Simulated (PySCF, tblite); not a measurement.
**C₅H₈GeN radical: geometry, infrared bands and EPR parameters**

Aim: predict the infrared bands and EPR parameters of C₅H₈GeN radical (`N#C[C@H]1C[CH][CH2][GeH2]1`).

The runs use tblite 0.8.0 and PySCF 2.14.0, with density-fitted response routines of our own; the level of theory stands in each step. All values are computed, except where a source is named. Atoms count from 0, in the outputs and in this text.

## (1) The molecule as given

15 atoms, charge 0, multiplicity 2; geometry from: force field or distance geometry start.

Bonds of the start (Å): N0–C1 1.17, C1–C2 1.45, C2–C3 1.54, C3–C4 1.54, C4–C5 1.53, C5–Ge6 1.93, Ge6–C2 1.94, C2–H7 1.11, C3–H8 1.12, C3–H9 1.10, C4–H10 1.11, C5–H11 1.11, C5–H12 1.12, Ge6–H13 1.55, Ge6–H14 1.55.

## (2) Geometry optimisation with GFN2-xTB

What the job is given:

```
{"job": {"kind": "relax", "xc": "GFN2-xTB", "basis": "xTB"}, "charge": 0, "multiplicity": 2}
N      2.652100    -1.628900     0.990200
C      1.853400    -1.152400     0.272200
C      0.870900    -0.565600    -0.614700
C     -0.532800    -1.142200    -0.377200
C     -1.210300    -0.395800     0.790300
C     -1.042900     1.108700     0.595100
Ge     0.691300     1.323100    -0.232200
H      1.180100    -0.711300    -1.668200
H     -0.477700    -2.239200    -0.135700
H     -1.151700    -1.025600    -1.282300
H     -2.284900    -0.670400     0.870200
H     -1.824800     1.503200    -0.080500
H     -1.079300     1.630400     1.587200
H      1.764800     1.797600     0.783500
H      0.587500     2.176200    -1.519800
```

Launch:

```
$ OMP_NUM_THREADS=1 python probes_run.py task.json out
```

This one command runs all jobs of the session in turn.

The log of the run:

```text
step      E/eV     max force
  0    -530.01386    3.595
  1    -529.96941   10.952
  2    -530.33889    0.803
  3    -530.38052    0.548
  4    -530.42835    0.421
  5    -530.45091    0.531
  6    -530.48521    0.506
  7    -530.51437    0.508
  8    -530.54358    0.445
  9    -530.56074    0.297
 10    -530.56829    0.151
 11    -530.57177    0.149
 12    -530.57537    0.180
 13    -530.57982    0.230
 14    -530.58416    0.181
 15    -530.58737    0.156
 16    -530.58936    0.092
 17    -530.59085    0.113
 18    -530.59226    0.103
 19    -530.59348    0.105
 20    -530.59448    0.085
 21    -530.59540    0.117
 22    -530.59637    0.122
 23    -530.59738    0.123
 24    -530.59842    0.097
 25    -530.59931    0.076
 26    -530.60007    0.093
 27    -530.60103    0.077
 28    -530.60191    0.074
 29    -530.60259    0.072
 30    -530.60328    0.072
 31    -530.60432    0.108
 32    -530.60590    0.158
 33    -530.60754    0.187
 34    -530.60945    0.128
 35    -530.61113    0.112
 36    -530.61370    0.180
 37    -530.61541    0.215
 38    -530.61843    0.181
 39    -530.62026    0.145
 40    -530.62148    0.214
 41    -530.62310    0.136
 42    -530.62500    0.127
 43    -530.62982    0.108
 44    -530.63156    0.155
 45    -530.63402    0.166
 46    -530.63775    0.182
 47    -530.64216    0.202
 48    -530.64220    0.478
 49    -530.64745    0.114
 50    -530.64864    0.082
 51    -530.65010    0.084
 52    -530.65063    0.110
 53    -530.65120    0.053
 54    -530.65151    0.034
 55    -530.65161    0.022
 56    -530.65172    0.021
 57    -530.65178    0.023
 58    -530.65182    0.023
 59    -530.65186    0.019
 60    -530.65190    0.018
 61    -530.65194    0.026
 62    -530.65201    0.038
 63    -530.65209    0.042
 64    -530.65215    0.033
 65    -530.65221    0.019
 66    -530.65226    0.028
 67    -530.65234    0.043
 68    -530.65244    0.048
 69    -530.65253    0.040
 70    -530.65258    0.021
 71    -530.65262    0.015
 72    -530.65265    0.020
 73    -530.65269    0.023
 74    -530.65274    0.024
 75    -530.65279    0.019
 76    -530.65285    0.018
 77    -530.65291    0.021
 78    -530.65300    0.024
 79    -530.65313    0.024
 80    -530.65329    0.027
 81    -530.65345    0.028
 82    -530.65356    0.025
 83    -530.65364    0.017
 84    -530.65371    0.019
 85    -530.65380    0.022
 86    -530.65390    0.025
 87    -530.65398    0.022
 88    -530.65404    0.019
 89    -530.65410    0.018
 90    -530.65415    0.019
 91    -530.65421    0.020
 92    -530.65425    0.017
 93    -530.65428    0.010
```

Relaxation path: (not every step is listed) (the energy doesn't fall at every step)

| step | energy from step 0 (eV) | largest force (eV/Å) |
| --- | --- | --- |
| 0 | 0.0000 | 3.5949 |
| 1 | 0.0444 | 10.9522 |
| 2 | -0.3250 | 0.8030 |
| 3 | -0.3667 | 0.5480 |
| 4 | -0.4145 | 0.4212 |
| 5 | -0.4370 | 0.5308 |
| 6 | -0.4714 | 0.5061 |
| 7 | -0.5005 | 0.5082 |
| 8 | -0.5297 | 0.4447 |
| 16 | -0.5755 | 0.0916 |
| 24 | -0.5846 | 0.0970 |
| 32 | -0.5920 | 0.1579 |
| 40 | -0.6076 | 0.2145 |
| 48 | -0.6283 | 0.4781 |
| 56 | -0.6379 | 0.0207 |
| 64 | -0.6383 | 0.0326 |
| 72 | -0.6388 | 0.0196 |
| 80 | -0.6394 | 0.0274 |
| 88 | -0.6402 | 0.0192 |
| 89 | -0.6402 | 0.0179 |
| 90 | -0.6403 | 0.0193 |
| 91 | -0.6404 | 0.0205 |
| 92 | -0.6404 | 0.0171 |
| 93 | -0.6404 | 0.0100 |

Distances of close pairs at the start and the end, largest changes first:

| bond | before (Å) | after (Å) | change (Å) |
| --- | --- | --- | --- |
| C5–Ge6 | 1.933 | 2.037 | +0.103 |
| C2–Ge6 | 1.935 | 2.022 | +0.087 |
| C4–C5 | 1.526 | 1.460 | -0.066 |
| C3–C4 | 1.542 | 1.479 | -0.063 |
| Ge6–H13 | 1.552 | 1.507 | -0.045 |
| C4–H10 | 1.112 | 1.076 | -0.036 |
| C5–H12 | 1.121 | 1.087 | -0.035 |
| C3–H8 | 1.125 | 1.091 | -0.034 |

The end geometry stands in the next job.

## (3) Vibrational analysis with GFN2-xTB

What the job is given:

```
{"job": {"kind": "ir", "xc": "GFN2-xTB", "basis": "xTB"}, "charge": 0, "multiplicity": 2}
N      2.446544    -1.706213     0.999123
C      1.737838    -1.208069     0.248904
C      0.835094    -0.569852    -0.652510
C     -0.616908    -1.113623    -0.444256
C     -1.253794    -0.350205     0.651238
C     -1.207161     1.101230     0.497471
Ge     0.694354     1.389261    -0.172755
H      1.184105    -0.749591    -1.671983
H     -0.600157    -2.185305    -0.241504
H     -1.155926    -0.944721    -1.384070
H     -1.382130    -0.801140     1.619509
H     -1.849751     1.453756    -0.316858
H     -1.459013     1.647683     1.402252
H      1.743261     1.772508     0.839227
H      0.879231     2.272271    -1.395699
```

The log of the run:

```text
mode    cm-1     km/mol
  1      58.7      2.24
  2     117.4      5.33
  3     168.7      2.68
  4     228.4      0.30
  5     286.6      6.57
  6     365.5     16.94
  7     402.8      3.42
  8     432.5     13.86
  9     446.5     23.39
 10     505.7     35.20
 11     520.9     73.23
 12     563.7     93.07
 13     606.5     24.66
 14     696.0     48.42
 15     761.6     33.96
 16     802.5    221.41
 17     865.8     13.16
 18     931.8      5.55
 19     958.2     13.65
 20    1017.0     12.11
 21    1030.5     31.92
 22    1076.1      6.08
 23    1113.6      1.95
 24    1158.8      5.47
 25    1193.8      7.28
 26    1227.1     15.14
 27    1274.1      0.11
 28    1304.0      8.09
 29    1426.4      3.57
 30    1465.3      1.71
 31    1833.0    343.90
 32    1971.5    444.66
 33    2377.1    314.24
 34    2874.3     16.20
 35    2899.0     34.62
 36    2934.7     27.03
 37    2993.1     30.56
 38    3012.6     20.46
 39    3112.4     27.63
```

Which atoms move in the most intense modes:

| cm⁻¹ | km/mol | atoms |
| --- | --- | --- |
| 506 | 35.2 | H14 52 %, C1 11 % |
| 521 | 73.2 | H13 54 %, C5 18 % |
| 564 | 93.1 | C1 29 %, H14 26 % |
| 696 | 48.4 | C2 41 %, C4 14 %, H14 11 %, H7 10 % |
| 802 | 221.4 | H13 48 %, H14 46 % |
| 1833 | 343.9 | H14 84 %, H13 14 % |
| 1972 | 444.7 | H13 84 %, H14 14 % |
| 2377 | 314.2 | C1 60 %, N0 39 % |

## (4) g tensor and hyperfine couplings: B3LYP/def2-TZVP-core+pcH-1

Settings changed since step 3:

```diff
@@ -1,2 +1,2 @@
-{"job": {"kind": "ir", "xc": "GFN2-xTB", "basis": "xTB"}, "charge": 0, "multiplicity": 2}
+{"job": {"kind": "epr", "basis": "pcH-1"}, "charge": 0, "multiplicity": 2}
 N      2.446544    -1.706213     0.999123
```

Method: UKS B3LYP, def2-TZVP-core on Ge, pcH-1 on C H N, non-relativistic, mean-field spin-orbit, GIAO.

The log of the run:

```text
UKS, coarse grid
  cycle   1  E = -2326.96843125  |g| = 1.37e+00
  cycle   2  E = -2326.74144571  |g| = 1.15e+00
  cycle   3  E = -2326.92338457  |g| = 6.83e-01
  cycle   4  E = -2327.07506659  |g| = 2.84e-01
  cycle   5  E = -2327.10349452  |g| = 3.51e-02
  cycle   6  E = -2327.10399027  |g| = 1.34e-02
  cycle   7  E = -2327.10408313  |g| = 2.60e-03
  cycle   8  E = -2327.10408613  |g| = 8.15e-04
UKS, final grid
  cycle   1  E = -2327.10411801  |g| = 9.00e-04
  cycle   2  E = -2327.10411717  |g| = 1.72e-03
  cycle   3  E = -2327.10411835  |g| = 3.55e-04
  cycle   4  E = -2327.10411841  |g| = 7.50e-05
  cycle   5  E = -2327.10411841  |g| = 3.81e-05
  cycle   6  E = -2327.10411841  |g| = 1.02e-05
E = -2327.10411841 Eh   <S^2> = 0.7544 (exact 0.7500)
g shifts (ppm)      1          2          3
  rmc          -149       -149       -149
  gc             27         10         24
  oz_so       -3324        258       2054
  total       -3445        119       1930
hyperfine (MHz)  atom isotope    a_iso     a_fc   dipolar eigenvalues
    0   14N       0.48       0.48     -0.58     -0.32      0.90
    1   13C      -3.56      -3.55     -1.24     -0.05      1.29
    2   13C      62.91      63.06     -4.40     -3.65      8.05
    3   13C     -21.72     -21.73     -1.61     -0.97      2.58
    4   13C     111.50     111.70    -75.44    -75.06    150.49
    5   13C     -31.70     -31.71     -3.26     -0.25      3.51
    6  73Ge     -59.89     -60.39     -8.36      3.94      4.42
    7    1H       3.25       3.27     -2.97     -1.49      4.46
    8    1H       2.69       2.68     -5.15     -3.55      8.70
    9    1H      79.96      79.96     -5.07     -4.04      9.11
   10    1H     -55.19     -55.18    -36.22     -0.15     36.37
   11    1H     113.76     113.76     -4.58     -3.97      8.55
   12    1H       3.54       3.54     -4.36     -3.11      7.47
   13    1H       6.17       6.16     -1.70     -1.03      2.73
   14    1H      21.45      21.44     -1.70     -0.52      2.23
```

It took 3.3 min on 1 thread of Arm Neoverse V1, shared host; peak memory 1.3 GiB.

Principal g values 1.99887, 2.00244, 2.00425; g(iso) = 2.00185, against 2.00232 for a free electron.

Hyperfine couplings, nucleus by nucleus at this fixed geometry (no averaging over rotations):

| nuclei | isotope | a(iso) (MHz) | a(iso) (G, at g = 2.0023) | largest dipolar term (MHz) |
| --- | --- | --- | --- | --- |
| H11 | 1H | 113.8 | 40.6 | 8.6 |
| C4 | 13C | 111.5 | 39.8 | 150.5 |
| H9 | 1H | 80.0 | 28.5 | 9.1 |
| C2 | 13C | 62.9 | 22.4 | 8.0 |
| Ge6 | 73Ge | -59.9 | -21.4 | -8.4 |
| H10 | 1H | -55.2 | -19.7 | 36.4 |
| C5 | 13C | -31.7 | -11.3 | 3.5 |
| C3 | 13C | -21.7 | -7.8 | 2.6 |
| H14 | 1H | 21.5 | 7.7 | 2.2 |
| H13 | 1H | 6.2 | 2.2 | 2.7 |
| C1 | 13C | -3.6 | -1.3 | 1.3 |
| H12 | 1H | 3.5 | 1.3 | 7.5 |
| H7 | 1H | 3.2 | 1.2 | 4.5 |
| H8 | 1H | 2.7 | 1.0 | 8.7 |

Mulliken spin populations:

N0 0.01; C1 -0.01; C2 0.05; C3 -0.07; C4 0.96; C5 -0.09; Ge6 0.09; H7 0.00; H8 0.00; H9 0.03; H10 -0.04; H11 0.05; H12 0.00; H13 0.00; H14 0.02

In first order the couplings over 0.8 MHz of 1H give 254 distinct lines over 102.1 G.

The fields below are evaluated on a grid from the run's orbitals.

ELF in a plane through or near 4 of the atoms.

Ten even steps from '0' (0.00) to '9' (1.00):
```
0000000000000000000000000000
0000000000000000000000000000
0000000000000000000000000000
0000000000000012331000000000
0000000000000136774200000000
0000000000001234675200000000
0000000000022212143200000000
0000000111367335323100000000
0000011235438821254310000000
0000011246273722467875200000
0000000123689610259998500000
0000000001474452248998500000
0000000026872175432342100000
0000000299998445651000000000
0000000399997213552000000000
0000000047862001221000000000
0000000000100000000000000000
0000000000000000000000000000
0000000000000000000000000000
0000000000000000000000000000
```
The map spans 10.7 Å across and 9.9 Å up, centred on the molecule. Atoms in the plane (x, y in Å): C2 (-1.1, 0.3), C3 (-0.5, -1.1), H8 (-1.3, -1.9), H11 (2.2, -0.3).

log10 of the density (e/Å³) in the same plane.

Ten even steps from '0' (-4.0) to '9' (1.8):
```
0000000000000000000000000000
0000000000000111111000000000
0000000000011222222110000000
0000000001122344433221000000
0000000011233455544321000000
0000011223344566654432100000
0000122333445677765432100000
0001233445566688765433210000
0002334556777666665543321000
0002334566797655666654321000
0001233456677655567765431000
0001223445677766566665431000
0000112345678766655544321000
0000012345776665544332210000
0000001345565544443321100000
0000000233444333332210000000
0000000112222222221100000000
0000000000111000000000000000
0000000000000000000000000000
0000000000000000000000000000
```
The map spans 10.7 Å across and 9.9 Å up, centred on the molecule. Atoms in the plane (x, y in Å): C2 (-1.1, 0.3), C3 (-0.5, -1.1), H8 (-1.3, -1.9), H11 (2.2, -0.3).

On the surface of density 0.002 e/bohr³ the electrostatic potential runs from -1.98 V near N0 to 1.39 V near H14.

The spin density lies nearest to C4 60 %; H10 10 %.

## (5) Summary of results

| quantity | value |
| --- | --- |
| strongest single infrared mode (GFN2-xTB) | 1972 cm⁻¹, 445 km/mol |
| zero-point energy (GFN2-xTB) | 67.2 kcal/mol |
| g(iso) (B3LYP) | 2.00185 |
| ⟨S²⟩ | 0.754 (exact 0.75) |
| largest a(iso) | 1H on H11, 113.8 MHz |
| potential on the surface of density 0.002 e/bohr³, 1st and 99th percentile | -1.98 V and 1.39 V |

The optimisation took 93 steps and gained 0.640 eV; among the close pairs (by a distance rule), C5–Ge6 changed most, from 1.933 to 2.037 Å. No mode is imaginary among the 39: a minimum at this level. The strongest single mode, at 1972 cm⁻¹, moves mainly H13. Unscaled tight-binding wavenumbers are off by several per cent, some by more. Its intensities can rank the bands wrongly. Most of the unpaired spin sits on C4 (0.96 e). The isotropic g lies 0.5 ppt below the free-electron value. The hyperfine terms hold no scalar relativity, which the heavier nuclei need. These values are for one conformer; the search (at its own cheap level) found 1 more, at 0.06 kcal/mol, and measured spectra average over such forms.
